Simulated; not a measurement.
# CO on a two-dimensional sheet of GaP of the honeycomb type: bond length against height over the surface, part 2 of 2

How does the energy of CO on a two-dimensional sheet of GaP of the honeycomb type (8 atoms of substrate and one adsorbate in a 2 × 2 cell) change over two coordinates at once? A grid of runs gives the map.

DFT PBE+D3(BJ), scalar-relativistic, plane waves, PAW. Earlier steps stand in the parts before.

**8. The run at (2.625 Å, 1.76 Å)**

Input file input.yaml:

```yaml
crystal:
  lattice:
    - [7.7624158061, 0.0, 0.0]
    - [-3.881207903, 6.7224492828, 0.0]
    - [0.0, 0.0, 18.3968054281]
  atoms:
    - { symbol: Ga, position: [0.1666666667, 0.3333333333, 0.2389983112] }
    - { symbol: Ga, position: [0.1666666667, 0.8333333333, 0.2389983112] }
    - { symbol: Ga, position: [0.6666666667, 0.3333333333, 0.2389983112] }
    - { symbol: Ga, position: [0.6666666667, 0.8333333333, 0.2389983112] }
    - { symbol: P, position: [0.3333333333, 0.1666666667, 0.217429054] }
    - { symbol: P, position: [0.3333333333, 0.6666666667, 0.217429054] }
    - { symbol: P, position: [0.8333333333, 0.1666666667, 0.217429054] }
    - { symbol: P, position: [0.8333333333, 0.6666666667, 0.217429054] }
    - { symbol: C, position: [0.4023793305, 0.5976206695, 0.3346670949] }
    - { symbol: O, position: [0.5976206695, 0.4023793305, 0.3346670949] }
basis:
  ecutwfc: 420
kpoints:
  mp_grid: { grid: [6, 6, 1] }
hamiltonian:
  xc: pbe
  pseudopotentials: { kind: paw, paw: { folder: soft_1 } }
  dispersion: d3bj
scf:
  occupations: { method: gaussian, width: 0.05 }
output:
  forces: true
  eigenvalues: true
efield:
  axis: 3
  dipole_correction: true
  ramp_width: 0.04
```

Run with:

```bash
$ dft run input.yaml --threads 1 --pin off --max-ram 3072MiB --backend cpu --events-out ev --progress --plain --runs-dir out
```

The log of the run:

```text
Warning: RAYON_NUM_THREADS=1 ignored (pool sized by the plan → 1); use --threads N
Engine: dft, aarch64-unknown-linux-gnu
Pseudopotentials: kind: paw
Pseudopotential: Ga, paw, valence charge 13, recommended cutoff 420 eV (normal), <dir>
Pseudopotential: P, paw, valence charge 5, recommended cutoff 420 eV (normal), <dir>
Pseudopotential: C, paw, valence charge 4, recommended cutoff 420 eV (normal), <dir>
Pseudopotential: O, paw, valence charge 6, recommended cutoff 420 eV (normal), <dir>
Functional definition: PBE
  parameter kappa = 0.804
  parameter beta = 0.06672455060314922
  exchange = pbe_x(kappa = kappa, mu = beta*pi^2/3)
  correlation = pbe_c(beta = beta)
Crystal: 10 atoms, lattice volume = 959.990 Å³
Basis set: ecut = 420 eV, 18751 PW (Γ), exchange–correlation on 108×108×250 points (8 copies of the dense FFT grid, shifted against one another)
Bands: 51, of which v1, the nominal top of the filled ones, is band 41 counted from 1 (40 counted from 0)
Symmetry: 2 space group operations
Space group: Cm (ITA 8), of the structure as read, at distance tolerance 9.9e-5 Å
k-points: 13 of 36 (time reversal used)
Non-local potential: Ga, projectors of the file, l = 0: 2, l = 1: 2, l = 2: 3, l = 3: 1
Non-local potential: P, projectors of the file, l = 0: 2, l = 1: 2, l = 2: 1
Non-local potential: C, projectors of the file, l = 0: 2, l = 1: 2, l = 2: 1
Non-local potential: O, projectors of the file, l = 0: 2, l = 1: 2, l = 2: 1
PAW form: soft (Blöchl's): semilocal exchange-correlation on the pseudo side does not see the compensation charge
PAW one-centre angular grid: Ga, 590 points (default); XC on 64 Gauss nodes
PAW one-centre angular grid: P, 110 points (default); XC on 64 Gauss nodes
PAW one-centre angular grid: C, 110 points (default); XC on 64 Gauss nodes
PAW one-centre angular grid: O, 110 points (default); XC on 64 Gauss nodes
Initial density: superposition of atomic densities (neutral atoms: chi_scale 0, normalization atom)
Initial wavefunctions: pseudopotential atomic-orbital guess
Functional: x = pbe(κ = 0.804, μ = 0.2195149727645171), c = pbe(β = 0.06672455060314922)
SCF iter   1: F=—  HF=-18969.134948 eV  |F-HF|=—  |Δ(HF+E_count)|=         —  Δρ=4.07e-2  dr2=2.61e1  ethr=3.10e-3  p=0.000 e·Å  D=1.99e-7 V/Å  ΔV_dip=-0.00 eV  dr2_dipole=4.34e-2  V_vac-E_F(+/−)=6.79/6.79 eV  ⟨swp⟩=8.3  Hψ=3316  notcnv=0  defer=10
efield: sawtooth ramp at fractional position 0.7560 (placed from the atoms, in the widest stretch of the axis that holds none; the zero of the levels goes with the place), width 0.0400; the density the first Hamiltonian is built on has a dipole p = 0.000 e·Å; the dipole correction subtracts the counter field D = 1.99e-7 V/Å, which shifts the + side's vacuum level by -0.00 eV against the − side's; the planar-averaged density in the ramp window peaks in size at 2.0e-6 e/Å³
preconditioner: auto → Resta (q_TF=auto, 1.811 Å⁻¹)  ε∞=1.8  [insulator: Δε(μ)=0.644 eV  Ē_g=12.200 eV  σ=0.050 eV  W_gap=1.00  n_scr=94 (ndim 8)  ℏωp=10.9 eV  f_vac=0.704  D(μ)=0.00/eV (n_scr^D=0)  ε∞_Penn≈1.8  vacuum switching on, ρ_ref=1.1e-2 e/Å³]
SCF iter   2: F=—  HF=-18989.160196 eV  |F-HF|=—  |Δ(HF+E_count)|=    2.00e1  Δρ=1.13e-1  dr2=2.38e2  ethr=3.10e-3  p=-0.235 e·Å  D=-4.44e-2 V/Å  ΔV_dip=0.82 eV  dr2_dipole=6.36e-1  V_vac-E_F(+/−)=5.66/4.85 eV  ⟨swp⟩=4.2  Hψ=1712  notcnv=0  defer=58  recentre
SCF iter   3: F=—  HF=-18966.440269 eV  |F-HF|=—  |Δ(HF+E_count)|=    2.27e1  Δρ=2.79e-2  dr2=1.29e1  ethr=3.10e-3  p=-0.026 e·Å  D=-4.89e-3 V/Å  ΔV_dip=0.09 eV  dr2_dipole=1.39e-1  V_vac-E_F(+/−)=6.43/6.34 eV  ⟨swp⟩=4.0  Hψ=2052  notcnv=0  defer=45
SCF iter   4: F=—  HF=-18965.024684 eV  |F-HF|=—  |Δ(HF+E_count)|=    1.42e0  Δρ=2.10e-2  dr2=4.31e0  ethr=3.10e-3  p=-0.261 e·Å  D=-4.92e-2 V/Å  ΔV_dip=0.91 eV  dr2_dipole=1.15e-2  V_vac-E_F(+/−)=6.28/5.37 eV  ⟨swp⟩=3.1  Hψ=1443  notcnv=0  defer=43
SCF iter   5: F=—  HF=-18965.053525 eV  |F-HF|=—  |Δ(HF+E_count)|=   2.88e-2  Δρ=1.55e-2  dr2=4.17e0  ethr=3.10e-3  p=-0.276 e·Å  D=-5.21e-2 V/Å  ΔV_dip=0.96 eV  dr2_dipole=9.59e-3  V_vac-E_F(+/−)=6.38/5.42 eV  ⟨swp⟩=2.0  Hψ=1255  notcnv=0  defer=43
SCF iter   6: F=—  HF=-18964.855418 eV  |F-HF|=—  |Δ(HF+E_count)|=   1.98e-1  Δρ=5.30e-3  dr2=4.66e-1  ethr=3.10e-3  p=-0.281 e·Å  D=-5.30e-2 V/Å  ΔV_dip=0.98 eV  dr2_dipole=3.09e-2  V_vac-E_F(+/−)=6.34/5.37 eV  ⟨swp⟩=1.2  Hψ=745  notcnv=0  defer=42
SCF iter   7: F=—  HF=-18964.824168 eV  |F-HF|=—  |Δ(HF+E_count)|=   3.12e-2  Δρ=4.86e-3  dr2=3.61e-1  ethr=5.69e-4  p=-0.349 e·Å  D=-6.58e-2 V/Å  ΔV_dip=1.21 eV  dr2_dipole=6.01e-4  V_vac-E_F(+/−)=6.33/5.12 eV  ⟨swp⟩=2.0  Hψ=744  notcnv=0  defer=42
SCF iter   8: F=—  HF=-18964.814367 eV  |F-HF|=—  |Δ(HF+E_count)|=   9.80e-3  Δρ=1.79e-3  dr2=6.15e-2  ethr=4.40e-4  p=-0.346 e·Å  D=-6.53e-2 V/Å  ΔV_dip=1.20 eV  dr2_dipole=2.94e-4  V_vac-E_F(+/−)=6.29/5.08 eV  ⟨swp⟩=1.4  Hψ=637  notcnv=0  defer=42
SCF iter   9: F=—  HF=-18964.813844 eV  |F-HF|=—  |Δ(HF+E_count)|=   5.22e-4  Δρ=1.65e-3  dr2=3.58e-2  ethr=7.50e-5  p=-0.341 e·Å  D=-6.42e-2 V/Å  ΔV_dip=1.18 eV  dr2_dipole=8.27e-5  V_vac-E_F(+/−)=6.27/5.08 eV  ⟨swp⟩=1.2  Hψ=624  notcnv=0  defer=42
SCF iter  10: F=—  HF=-18964.813011 eV  |F-HF|=—  |Δ(HF+E_count)|=   8.34e-4  Δρ=8.01e-4  dr2=7.82e-3  ethr=4.37e-5  p=-0.339 e·Å  D=-6.38e-2 V/Å  ΔV_dip=1.17 eV  dr2_dipole=7.88e-5  V_vac-E_F(+/−)=6.26/5.08 eV  ⟨swp⟩=1.1  Hψ=648  notcnv=0  defer=42
SCF iter  11: F=—  HF=-18964.812702 eV  |F-HF|=—  |Δ(HF+E_count)|=   3.09e-4  Δρ=2.46e-4  dr2=7.30e-4  ethr=9.54e-6  p=-0.335 e·Å  D=-6.31e-2 V/Å  ΔV_dip=1.16 eV  dr2_dipole=2.72e-5  V_vac-E_F(+/−)=6.24/5.08 eV  ⟨swp⟩=2.0  Hψ=657  notcnv=0  defer=42
SCF iter  12: F=—  HF=-18964.812659 eV  |F-HF|=—  |Δ(HF+E_count)|=   4.32e-5  Δρ=4.28e-5  dr2=2.86e-5  ethr=8.90e-7  p=-0.332 e·Å  D=-6.26e-2 V/Å  ΔV_dip=1.15 eV  dr2_dipole=2.55e-6  V_vac-E_F(+/−)=6.24/5.08 eV  ⟨swp⟩=2.0  Hψ=775  notcnv=0  defer=42
SCF iter  13: F=—  HF=-18964.812556 eV  |F-HF|=—  |Δ(HF+E_count)|=   1.03e-4  Δρ=1.37e-5  dr2=2.67e-6  ethr=3.48e-8  p=-0.332 e·Å  D=-6.25e-2 V/Å  ΔV_dip=1.15 eV  dr2_dipole=1.34e-8  V_vac-E_F(+/−)=6.23/5.08 eV  ⟨swp⟩=2.0  Hψ=916  notcnv=0  defer=42
SCF iter  14: F=—  HF=-18964.812557 eV  |F-HF|=—  |Δ(HF+E_count)|=   5.61e-7  Δρ=4.69e-6  dr2=2.99e-7  ethr=3.26e-9  p=-0.331 e·Å  D=-6.25e-2 V/Å  ΔV_dip=1.15 eV  dr2_dipole=1.04e-9  V_vac-E_F(+/−)=6.23/5.08 eV  ⟨swp⟩=2.0  Hψ=1070  notcnv=0  defer=42
SCF iter  15: F=-18964.812557 eV  HF=-18964.812557 eV  |F-HF|=5.03e-8  |Δ(HF+E_count)|=   9.90e-8  Δρ=1.83e-6  dr2=7.60e-8  ethr=1.22e-10  p=-0.331 e·Å  D=-6.25e-2 V/Å  ΔV_dip=1.15 eV  dr2_dipole=4.81e-9  V_vac-E_F(+/−)=6.23/5.08 eV  ⟨swp⟩=17.8  Hψ=3655  notcnv=0
SCF 1 converged in 15 iterations: F = -18964.812557 eV  dr2 = 7.60e-8
SCF converged after 15 iterations
Free energy (F): -18964.812557 eV
Harris-Foulkes:  -18964.812557 eV  (|F-HF|=5.03e-8)
Internal energy: -18964.808065 eV  (E = F + TS)
E sigma→0 (E₀):  -18964.810311 eV
Entropy (-TS):   -0.004491 eV (-0.449 meV/atom)
Fermi energy:    -3.321189 eV
Dipole field:    D = -0.062418 V/Å  (p = -0.331142 e·Å, saw-weighted, corrected)
Work function:   Φ+ = 6.2316 eV   Φ− = 5.0833 eV
Levels:          The Fermi level and band energies are counted from a zero that moves with the ramp; work functions are not
--- Per-component energies (eV) ---
  E_band       = -1076.054263
  E_kinetic    = 946.000378
  E_local      = -33500.734317  (includes V_loc(G=0)·N_el)
  E_nonlocal   = -162.436425
  E_hartree    = 16974.111446
  E_xc         = -651.091011
  E_vxc        = -600.068580  (∫ρ·V_xc dr)
  E_paw        = -10457.173181  (= ΣΔE_a)
  E_vpaw       = -1704.166878  (= ΣTr[D̂ρ^β])
  E_aug_tail   = -0.000118  (compensation charges beyond the density's cutoff)
  E_efield     = 0.010335  (sawtooth field / dipole correction)
  E_vefield    = -2.864731  (∫n·V_field dr)
  E_ewald      = 7887.785182
  E_disp       = -1.280355  (pairwise vdW)
  E_smearing   = -0.004491  (= −TS)
  E_closure    = 0.000000  (closes the sum)
  Σ components = -18964.812557   (vs F -18964.812557, Δ=0.00e0)
--- Forces (eV/Å), atoms counted from 1 ---
  atom   1  Ga    -0.03735564    -0.23687330     0.74962418
  atom   2  Ga    -0.70457169     0.40678465    -0.00953670
  atom   3  Ga    -0.46402176     0.26790309     2.06719053
  atom   4  Ga     0.18646048     0.15078759     0.74962418
  atom   5  P     -0.24779578    -0.58354708    -0.20662403
  atom   6  P      0.55006481    -0.31758007     0.40135873
  atom   7  P      0.13465546    -0.07774337    -0.17371901
  atom   8  P      0.38146871     0.50637098    -0.20662403
  atom   9  C      0.36948165    -0.21332033    -1.80774320
  atom  10  O     -0.16837882     0.09721356    -1.56355868
  max |Σ_I F_I| component: 8.03e-6 eV/Å
--- Band table (eV; the first three rows and the last of 13) ---
  k-point 0: bands = ["-19.5515", "-18.3545", "-18.3102", "-18.2987", "-18.2232", "-18.2079", "-18.2004", "-18.1748", "-18.1483", "-18.1377", "-18.1245", "-18.1006", "-18.0854", "-18.0624", "-18.0528", "-18.0416", "-17.7214", "-17.6827", "-17.6029", "-17.5289", "-17.3665", "-15.1462", "-13.8012", "-13.2094", "-13.0584", "-11.5263", "-10.0944", "-9.8293", "-9.8028", "-6.1795", "-6.0335", "-5.9485", "-5.7373", "-5.0486", "-4.9794", "-4.9042", "-4.6218", "-4.5590", "-4.1680", "-3.7370", "-3.5208", "-3.0724", "-2.8303", "-2.2875", "-1.6817", "-1.3192", "-1.2546", "-0.7940", "0.0294", "0.0495", "0.2391"]
  k-point 1: bands = ["-19.5513", "-18.3528", "-18.3091", "-18.2978", "-18.2216", "-18.2076", "-18.1979", "-18.1753", "-18.1483", "-18.1383", "-18.1263", "-18.1036", "-18.0840", "-18.0636", "-18.0523", "-18.0427", "-17.7221", "-17.6832", "-17.6030", "-17.5290", "-17.3662", "-15.1001", "-13.8556", "-13.3031", "-13.0973", "-11.5075", "-9.9166", "-9.7480", "-9.5679", "-6.3065", "-6.2266", "-6.1173", "-5.7871", "-5.3029", "-5.0980", "-4.8838", "-4.8137", "-4.6316", "-4.2520", "-3.7342", "-3.5299", "-3.1207", "-2.7758", "-1.8580", "-1.4045", "-1.0880", "-0.9211", "-0.6114", "-0.0257", "0.2285", "0.3822"]
  k-point 2: bands = ["-19.5510", "-18.3492", "-18.3069", "-18.2957", "-18.2185", "-18.2070", "-18.1913", "-18.1771", "-18.1485", "-18.1400", "-18.1298", "-18.1101", "-18.0811", "-18.0664", "-18.0508", "-18.0454", "-17.7234", "-17.6843", "-17.6032", "-17.5291", "-17.3655", "-14.9839", "-14.0160", "-13.4607", "-13.1416", "-11.4702", "-9.6735", "-9.5448", "-8.8132", "-6.8352", "-6.7183", "-6.5721", "-5.7919", "-5.6363", "-5.3427", "-5.0062", "-4.8712", "-4.7282", "-4.3266", "-3.6365", "-3.4112", "-3.2333", "-2.7115", "-1.5430", "-1.0548", "-0.7038", "-0.5244", "0.1061", "0.4082", "0.6053", "0.7413"]
  k-point 12: bands = ["-19.5507", "-18.3434", "-18.3077", "-18.2903", "-18.2222", "-18.2051", "-18.2049", "-18.1803", "-18.1464", "-18.1430", "-18.1287", "-18.1006", "-18.0860", "-18.0619", "-18.0530", "-18.0422", "-17.7244", "-17.6845", "-17.6039", "-17.5292", "-17.3657", "-14.9007", "-14.1426", "-13.3980", "-13.2727", "-11.4680", "-9.6382", "-9.3603", "-7.7708", "-7.6680", "-6.9627", "-6.9064", "-5.5950", "-5.5585", "-5.5043", "-5.3645", "-5.0066", "-4.7864", "-4.1048", "-3.8361", "-3.5616", "-3.0219", "-2.6813", "-1.7636", "-1.0380", "-0.5723", "0.2785", "0.3745", "0.8806", "1.4046", "1.5085"]
```

Wall time 75 s (1 thread of Arm Neoverse V1, shared host); peak memory 1 GiB.

This gives work function 6.23 eV (top face), 5.08 eV (bottom face); gap on the mesh 0.08 eV, too small against the smearing to count; dipole along +c -0.331 e·Å per cell.

**9. Point (1.571 Å, 1.76 Å)**

input.yaml, as its differences from that of step 8:

```diff
@@ -14,4 +14,4 @@
     - { symbol: P, position: [0.8333333333, 0.6666666667, 0.217429054] }
-    - { symbol: C, position: [0.4023793305, 0.5976206695, 0.3346670949] }
-    - { symbol: O, position: [0.5976206695, 0.4023793305, 0.3346670949] }
+    - { symbol: C, position: [0.4415763536, 0.5584236464, 0.3346670949] }
+    - { symbol: O, position: [0.5584236464, 0.4415763536, 0.3346670949] }
 basis:
```

Run with:

```bash
$ dft run input.yaml --threads 1 --pin off --max-ram 3072MiB --backend cpu --events-out ev --progress --plain --runs-dir out
```

The log of the run, shortened:

```text
[...]
SCF converged after 13 iterations
Free energy (F): -18967.928242 eV
[...]
E sigma→0 (E₀):  -18967.928242 eV
Entropy (-TS):   -0.000000 eV (-0.000 meV/atom)
Fermi energy:    -3.133692 eV
Dipole field:    D = -0.000992 V/Å  (p = -0.005264 e·Å, saw-weighted, corrected)
Work function:   Φ+ = 5.4841 eV   Φ− = 5.4659 eV
[...]
  atom   2  Ga    -0.57099063     0.32966160    -0.15470069
  atom   3  Ga    -0.49913362     0.28817493     0.54016760
  atom   4  Ga     0.58463149     0.17465550    -0.05988633
  atom   5  P     -0.23179741    -0.82148640    -0.70600328
  atom   6  P      0.17831524    -0.10295035    -0.47735228
  atom   7  P      0.06080015    -0.03510298     0.02888254
  atom   8  P      0.59552938     0.61148565    -0.70600328
[...]
--- Band table (eV; the first three rows and the last of 13) ---
[...]
```

Run time: 83 s. Hardware: 1 thread of Arm Neoverse V1, shared host; peak memory 1 GiB.

Read from this run: gap on the mesh 0.33 eV (a mesh can miss band crossings, so it may be none); dipole along +c -0.005 e·Å per cell.

**10. Grid point (3.040 Å, 1.76 Å)**

input.yaml, as its differences from that of step 9:

```diff
@@ -14,4 +14,4 @@
     - { symbol: P, position: [0.8333333333, 0.6666666667, 0.217429054] }
-    - { symbol: C, position: [0.4415763536, 0.5584236464, 0.3346670949] }
-    - { symbol: O, position: [0.5584236464, 0.4415763536, 0.3346670949] }
+    - { symbol: C, position: [0.3869459675, 0.6130540325, 0.3346670949] }
+    - { symbol: O, position: [0.6130540325, 0.3869459675, 0.3346670949] }
 basis:
```

Run with:

```bash
$ dft run input.yaml --threads 1 --pin off --max-ram 3072MiB --backend cpu --events-out ev --progress --plain --runs-dir out
```

The log of the run, shortened:

```text
[...]
SCF converged after 16 iterations
Free energy (F): -18964.736429 eV
[...]
E sigma→0 (E₀):  -18964.734747 eV
Entropy (-TS):   -0.003364 eV (-0.336 meV/atom)
Fermi energy:    -3.350602 eV
Dipole field:    D = -0.070819 V/Å  (p = -0.375710 e·Å, saw-weighted, corrected)
Work function:   Φ+ = 6.3416 eV   Φ− = 5.0387 eV
[...]
  atom   2  Ga    -0.77968368     0.45015058    -0.00402675
  atom   3  Ga    -0.13980613     0.08071711     1.92178828
  atom   4  Ga     0.26521467     0.27211210     0.71380836
  atom   5  P     -0.27544043    -0.53145460    -0.19698523
  atom   6  P      0.46018540    -0.26568817     0.66931545
  atom   7  P      0.21772938    -0.12570611    -0.24429440
  atom   8  P      0.32253297     0.50426571    -0.19698523
[...]
--- Band table (eV; the first three rows and the last of 13) ---
[...]
```

It took 81 s on 1 thread of Arm Neoverse V1, shared host; peak memory 1 GiB.

This gives work function 6.34 eV (top face), 5.04 eV (bottom face); gap on the mesh 0.10 eV, too small against the smearing to count; dipole along +c -0.376 e·Å per cell.

**11. The map**

45 points were computed, and 19 have no value (skipped by design, atoms too close, or no result). Energies in eV, from the lowest computed point:

```tsv
height of the CO axis above the plane of Ga1 (Å) ↓, distance C9-O10 (Å) →	1.040	1.140	1.309	1.571	1.885	2.239	2.625	3.040
3.60	0.7	0.0	1.1	4.3	–	–	–	–
3.00	0.7	0.0	1.1	4.2	–	–	–	–
2.60	0.8	0.1	1.2	4.1	–	–	–	–
2.08	1.4	0.7	1.6	4.2	6.8	–	–	–
1.76	2.2	1.4	2.2	4.6	6.6	7.5	7.7	7.8
1.44	3.6	2.7	3.4	5.3	6.5	6.9	7.2	7.7
1.12	5.6	4.7	5.0	6.2	7.1	7.8	9.4	–
0.80	7.9	6.8	6.6	7.8	9.4	–	–	–
```

Geometry at the lowest point:

```xyz
10
Lattice="7.762 0.000 0.000 -3.881 6.722 0.000 0.000 0.000 18.397" Properties=species:S:1:pos:R:3 pbc="T T T"
Ga    0.000    2.241    4.397
Ga   -1.941    5.602    4.397
Ga    3.881    2.241    4.397
Ga    1.941    5.602    4.397
P     1.941    1.120    4.000
P     0.000    4.482    4.000
P     5.822    1.120    4.000
P     3.881    4.482    4.000
C     1.447    3.646    7.997
O     2.434    3.076    7.997
```

The dipole moment (e·Å) at each point:

```
height of the CO axis above the plane of Ga1 (Å) ↓, distance C9-O10 (Å) →  1.040  1.140  1.309  1.571  1.885  2.239  2.625  3.040
                                                                     3.60   0.23   0.23   0.20   0.10      –      –      –      –
                                                                     3.00   0.24   0.23   0.18   0.05      –      –      –      –
                                                                     2.60   0.26   0.23   0.16   0.02      –      –      –      –
                                                                     2.08   0.29   0.25   0.15   0.00  −0.15      –      –      –
                                                                     1.76   0.31   0.26   0.16  −0.01  −0.18  −0.28  −0.33  −0.38
                                                                     1.44   0.33   0.28   0.16  −0.02  −0.17  −0.23  −0.28  −0.34
                                                                     1.12   0.34   0.28   0.15  −0.01  −0.09  −0.14  −0.19      –
                                                                     0.80   0.32   0.25   0.17   0.08   0.03      –      –      –
```

**12. Summary of results**

The summary covers parts 1 to 2.

```
                                            quantity                                                                              value
                                        lowest point                                                                  (1.140 Å, 3.60 Å)
highest computed point (blank points may lie higher)                                         (2.625 Å, 1.12 Å), 9.4 eV above the lowest
                                 dipole moment (e·Å)  −0.38 at (3.040 Å, 1.76 Å) to 0.34 at (1.040 Å, 1.12 Å); 0.23 at the lowest point
                                 time for all points                                                    61 min on 1 thread, shared host
```

The lowest computed point is at (1.140 Å, 3.60 Å). It lies at the edge of the scanned range, so the true minimum may lie outside. The highest computed point, (2.625 Å, 1.12 Å), lies 9.4 eV above the lowest. The gap on the mesh closes on part of the grid. The runs have no spin polarisation; an open-shell atom or a torn bond's fragment regains its moment more than about 2.3 Å from its partners, so points where that holds lie too high, by up to some tenths of an eV; an intact closed-shell molecule is not affected.
